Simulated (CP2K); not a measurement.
**CH8BFSi2 (SMILES C[SiH]([SiH3])BF): a first try and a second**

Aim: energy and gradient of CH8BFSi2 at GFN1-xTB.

Program for the calculation: CP2K 2026.2.

3 further runs of the same task are left out: 3 set aside as unsound or not needed.

### Step 1. The structure to begin with

CH8BFSi2: 13 atoms, total charge 0, spin state singlet. As SMILES, `C[SiH]([SiH3])BF`. Geometry: a rough force-field guess. This is one conformer, not always the lowest.

Bond lengths: C1–Si2 1.844 Å, Si2–Si3 2.213 Å, Si2–B4 1.947 Å, B4–F5 1.477 Å, C1–H6 1.050 Å, C1–H7 1.151 Å, C1–H8 1.111 Å, Si2–H9 1.518 Å, Si3–H10 1.501 Å, Si3–H11 1.433 Å, Si3–H12 1.489 Å, B4–H13 1.182 Å. Some angles: C1–Si2–Si3 107.2°, C1–Si2–B4 113.6°, Si3–Si2–B4 107.4°, Si2–B4–F5 118.5°, C1–Si2–H9 109.5°, Si3–Si2–H9 110.4°, B4–Si2–H9 108.7°, Si2–C1–H6 112.9°, Si2–C1–H7 106.8°, Si2–C1–H8 108.0°.

### Step 2. The input as first written

File molecule.xyz:

```xyz
13

C     -1.560900    -0.644300     0.521600
Si    -0.005000     0.345100     0.496200
Si     1.602000    -0.981000    -0.248600
B     -0.083700     1.888300    -0.688000
F     -0.456900     1.673400    -2.100600
H     -1.515900    -1.459600     1.182500
H     -2.397800     0.062300     0.875600
H     -1.803900    -0.929800    -0.524400
H      0.313700     0.824000     1.900900
H      2.904300    -0.235800    -0.221900
H      1.307400    -1.434900    -1.576000
H      1.771000    -2.138000     0.673300
H     -0.054000     2.995500    -0.275900
```

File qs.inp:

```
&GLOBAL
  PROJECT qs
  RUN_TYPE OPT
  PRINT_LEVEL MEDIUM
&END GLOBAL

&FORCE_EVAL
  METHOD Quickstep
  &DFT
    CHARGE 0
    MULTIPLICITY 1
    ! Quickstep
    &QS
      METHOD XTB
      EPS_DEFAULT 1.0E-10
      &XTB
        GFN_TYPE 1
        CHECK_ATOMIC_CHARGES F
      &END XTB
    &END QS
    ! cluster boundary conditions
    &POISSON
      PERIODIC NONE
      POISSON_SOLVER ANALYTIC
    &END POISSON
    &SCF
      SCF_GUESS ATOMIC
      EPS_SCF 1.0E-06
      MAX_SCF 150
      ADDED_MOS 2
      &DIAGONALIZATION
        ALGORITHM STANDARD
      &END DIAGONALIZATION
      &MIXING
        METHOD BROYDEN_MIXING
        ALPHA 0.2
        NBUFFER 8
      &END MIXING
    &END SCF
    &PRINT
      &MOMENTS
        PERIODIC F
        REFERENCE COM
        MAX_MOMENT 1
      &END MOMENTS
      &MO ON
        ENERGIES T
        OCCUPATION_NUMBERS T
        NDIGITS 6
        &EACH
          QS_SCF 0
        &END EACH
        ADD_LAST NUMERIC
      &END MO
      &HIRSHFELD OFF
      &END HIRSHFELD
    &END PRINT
  &END DFT
  ! structure
  &SUBSYS
    ! box in angstrom
    &CELL
      ABC [angstrom] 15.3 15.1 14
      PERIODIC NONE
    &END CELL
    &TOPOLOGY
      COORD_FILE_NAME molecule.xyz
      COORD_FILE_FORMAT XYZ
      &CENTER_COORDINATES
      &END CENTER_COORDINATES
    &END TOPOLOGY
  &END SUBSYS
  ! extra output
  &PRINT
    &FORCES ON
    &END FORCES
  &END PRINT
&END FORCE_EVAL
```

Command:

```sh
$ OMP_NUM_THREADS=1 cp2k.psmp -i qs.inp > qs.out 2>&1
```

Output:

```text
*******************************************************************************
 *   ___                                                                       *
 *  /   \                                                                      *
 * [ABORT]                                                                     *
 *  \___/                    invalid value for enumeration:OPT                 *
 *    |                                                                        *
 *  O/|                                                                        *
 * /| |                                                                        *
 * / \                                     input/input_enumeration_types.F:215 *
 *******************************************************************************

 ===== Routine Calling Stack =====

            4 val_create_parsing
            3 section_vals_parse
            2 section_vals_parse
            1 read_input

Program received signal SIGABRT: Process abort signal.

Backtrace for this error:
#0  0x525d891af957 in ???
#1  0x525da9a64cac in __pthread_kill_implementation
#2  0x525da9a0bfb7 in raise
#3  0x525da99f5d37 in abort
#4  0x525d89882d83 in ???
#5  0x525d89884297 in ???
#6  0x525d89884497 in ???
#7  0x525d899e226f in ???
#8  0x525d899f183b in ???
#9  0x525d899f367b in ???
#10  0x525d899f38f7 in ???
#11  0x525d892c9807 in ???
#12  0x525d89b34e8b in ???
#13  0x525d89b39d0b in ???
#14  0x525d89250db3 in ???
#15  0x525d8924ef13 in ???
#16  0x525da99f6573 in __libc_start_call_main
#17  0x525da99f6657 in __libc_start_main_impl
#18  0x525d8924f06f in ???
#19  0xffffffffffffffff in ???
```

It took 0.16 s on 1 thread of Arm Neoverse V2, shared host.

### Step 3. What went wrong

The input was rejected.

The log says `\___/                    invalid value for enumeration:OPT`. Cause: unknown run type.

### Step 4. The mended input

molecule.xyz is that of step 2.

File calc.inp:

```
&GLOBAL
  PROJECT_NAME calc
  RUN_TYPE ENERGY_FORCE
  PRINT_LEVEL MEDIUM
&END GLOBAL

&FORCE_EVAL
  METHOD QS
  &DFT
    CHARGE 0
    MULTIPLICITY 1
    &QS
      METHOD XTB
      EPS_DEFAULT 1.0E-10
      &XTB
        GFN_TYPE 1
        CHECK_ATOMIC_CHARGES F
      &END XTB
    &END QS
    ! cluster boundary conditions
    &POISSON
      PERIODIC NONE
      POISSON_SOLVER ANALYTIC
    &END POISSON
    &SCF
      SCF_GUESS ATOMIC
      EPS_SCF 1.0E-06
      MAX_SCF 150
      ADDED_MOS 2
      &DIAGONALIZATION
        ALGORITHM STANDARD
      &END DIAGONALIZATION
      &MIXING
        METHOD BROYDEN_MIXING
        ALPHA 0.2
        NBUFFER 8
      &END MIXING
    &END SCF
    ! extra output
    &PRINT
      &MOMENTS
        PERIODIC F
        REFERENCE COM
        MAX_MOMENT 1
      &END MOMENTS
      &MO ON
        ENERGIES T
        OCCUPATION_NUMBERS T
        NDIGITS 6
        &EACH
          QS_SCF 0
        &END EACH
        ADD_LAST NUMERIC
      &END MO
      &HIRSHFELD OFF
      &END HIRSHFELD
    &END PRINT
  &END DFT
  &SUBSYS
    ! box in angstrom
    &CELL
      ABC [angstrom] 15.3 15.1 14
      PERIODIC NONE
    &END CELL
    &TOPOLOGY
      COORD_FILE_NAME molecule.xyz
      COORD_FILE_FORMAT XYZ
      &CENTER_COORDINATES
      &END CENTER_COORDINATES
    &END TOPOLOGY
  &END SUBSYS
  &PRINT
    &FORCES ON
    &END FORCES
  &END PRINT
&END FORCE_EVAL
```

Command:

```sh
$ OMP_NUM_THREADS=1 cp2k.psmp -i calc.inp -o calc.out
```

Output:

```text
CP2K| version string:                                       CP2K version 2026.2
[...]
 GLOBAL| Method name                                                        CP2K
[...]
 GLOBAL| Run type                                                   ENERGY_FORCE
[...]
                             - Atoms:                                         13
[...]
                             - Spherical basis functions:                     46
[...]
 Number of electrons:                                                         30
[...]
     1 NoMix/Diag. 0.20E+00    0.0     0.92070305       -16.5810491326 -1.66E+01
[...]
    32 Broy./Diag. 0.20E+00    0.0     0.00000040       -16.6486825320  2.54E-07
  *** SCF run converged in    32 steps ***
[...]
 TB_DIPOLE| Moment [Debye]         -0.56832318      -0.45403690       1.76378266
 TB_DIPOLE| Derivative [a.u.]       0.00000000       0.00000000       0.00000000
[...]
 ENERGY| Total FORCE_EVAL ( QS ) energy [hartree]            -16.648682570341354
 FORCES| Atomic forces [hartree/bohr]
 FORCES|   Atom     x               y               z               |f|
 FORCES|      1 -3.62517935E-02  4.07787357E-02 -1.44225888E-02   5.64367689E-02
 FORCES|      2  8.49467201E-03  1.89198768E-02  2.46182317E-02   3.21897270E-02
 FORCES|      3  3.55643822E-02 -1.35293749E-02  9.19974599E-03   3.91472169E-02
 FORCES|      4 -2.69763796E-02 -5.18234082E-03 -4.30801619E-02   5.10928768E-02
 FORCES|      5  1.65434978E-02  1.35699621E-02  5.39163565E-02   5.80069365E-02
 FORCES|      6 -4.92650114E-03 -2.58765809E-02  1.31755446E-02   2.94527219E-02
 FORCES|      7  1.26363025E-02 -2.16788802E-02 -8.40371747E-03   2.64626615E-02
 FORCES|      8 -3.72708686E-03 -4.75219280E-03  1.16984806E-02   1.31654457E-02
 FORCES|      9 -5.68734771E-03 -1.38605610E-03 -1.20597675E-02   1.34054119E-02
 FORCES|     10 -5.74074713E-03 -1.09484390E-02 -4.09318835E-03   1.30222381E-02
 FORCES|     11  3.80375756E-03 -6.08562968E-03 -7.99668155E-03   1.07447837E-02
 FORCES|     12  3.46885248E-03  2.31847258E-03 -9.18747186E-03   1.00904852E-02
 FORCES|     13  2.79839141E-03  1.38524472E-02 -1.33647819E-02   1.94509301E-02
[...]
```

It took 0.3 s on 1 thread of Arm Neoverse V2, shared host.

### Step 5. What came out

At GFN1-xTB:

```
                                 quantity          value
                             total energy   -16.64868 Eh
dipole moment (from atomic charges alone)         1.91 D
                              HOMO energy      -11.07 eV
                              LUMO energy       -8.92 eV
                            HOMO–LUMO gap        2.15 eV
                        dispersion energy  -12.62 kJ/mol
                 largest force on an atom     2.983 eV/Å
```

What this shows: The dipole comes from point charges on the atoms alone, without atomic dipoles, so it is partial. The largest force is 2.98 eV/Å: the shape isn't a stationary point for this species at this level.
